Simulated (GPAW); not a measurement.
A run of GPAW 26.7.0 is set up as follows.

File run.py:

```python
import numpy as np
from ase.dft.bandgap import bandgap
from ase.io import read, write
from gpaw import GPAW, PW

atoms = read('Zn4O.xyz')
atoms.pbc = (True, True, False)

calc = GPAW(mode=PW(600),
            xc='PBE',
            kpts={'size': (5, 5, 1), 'gamma': True},
            occupations={'name': 'fermi-dirac', 'width': 0.05},
            nbands=121,
            convergence={'density': 1e-05, 'energy': 1e-05},
            maxiter=150,
            poissonsolver={'dipolelayer': 'xy'},
            txt='gpaw.txt')
atoms.calc = calc
energy = atoms.get_potential_energy()
forces = atoms.get_forces()
calc.write('gs.gpw')
write('result.traj', atoms)
print(f'Energy: {energy:.6f} eV')
print('Forces (eV/A):')
print(forces.round(4))
print('Fermi level:', round(calc.get_fermi_level(), 4), 'eV')
print(f'Gap: {bandgap(calc)[0]:.4f} eV, direct: {bandgap(calc, direct=True)[0]:.4f} eV')

v = calc.get_electrostatic_potential().mean(axis=(0, 1))
z = np.arange(len(v)) * atoms.cell[2, 2] / len(v)
ef = calc.get_fermi_level()
np.savetxt('planar.dat', np.c_[z, v], fmt='%.4f')
below, above = np.interp([1.5, atoms.cell[2, 2] - 1.5], z, v) - ef
print(f'Work functions: bottom {below:.4f} eV, top {above:.4f} eV')
print('Dipole moment:', *calc.get_dipole_moment().round(5), 'e A')
```

Contents of Zn4O.xyz:

```xyz
15
Lattice="5.3295961064 0.0000000000 0.0000000000 0.0000000000 4.9467000000 0.0000000000 0.0000000000 0.0000000000 25.0224265569" Properties=species:S:1:pos:R:3 pbc="T T T"
Zn     2.6647980532      3.7100250000      8.1399999999
Zn     0.0000000000      3.7100250000      8.1399999999
Zn     3.9971970798      1.2366750000      8.9092609364
Zn     1.3323990266      1.2366750000      8.9092609364
Zn     3.9971970798      3.7100250000     10.4477828093
Zn     1.3323990266      3.7100250000     10.4477828093
Zn     0.0000000000      1.2366750000     11.2170437458
Zn     2.6647980532      1.2366750000     11.2170437458
Zn     0.0000000000      3.7100250000     12.7555656213
Zn     2.6647980532      3.7100250000     12.7555656213
Zn     1.3323990266      1.2366750000     13.5248265577
Zn     3.9971970798      1.2366750000     13.5248265577
O      5.5282530732      3.5476512801     16.8824265570
O      4.6897774969      4.2747645296     16.0964265580
O      3.9971970798      3.7100250000     15.2448265570
```

Potentials or basis: GPAW PAW data sets (gpaw-data 1.2.1), pw.

The run is started by

```sh
$ OMP_NUM_THREADS=1 python run.py
```

Question: Estimate the largest force.

Answer: 4.538 eV/Å.

Question: What does it give for the dipole across the slab?

Answer: -0.30 e·Å.

Question: Predict the band gap on the k mesh.

Answer: None (metal or under the smearing width).

Forces on the atoms (eV/Å):
```
Zn   0.014 -0.010 -0.078
Zn  -0.013  0.006 -0.084
Zn  -0.003  0.002 -0.545
Zn   0.008  0.004 -0.566
Zn  -0.005 -0.007  0.263
Zn   0.002  0.002  0.172
Zn   0.008  0.000 -0.205
Zn   0.001 -0.001 -0.214
Zn   0.069 -0.012  0.540
Zn  -0.145  0.010  0.403
Zn   0.003  0.030  0.072
Zn   0.009  0.074  0.110
O   -1.005  0.341 -1.241
O    2.647  1.514  3.360
O   -1.588 -1.937 -1.981
```

Caveat: these data sets are soft for forces on short bonds.

Time and hardware: the PBE single point behind this (15 atoms in its input) took 26 min of wall time on one thread of Intel Xeon Platinum 8259CL (Skylake/Cascade Lake). The host was shared with other jobs, which can slow a run.
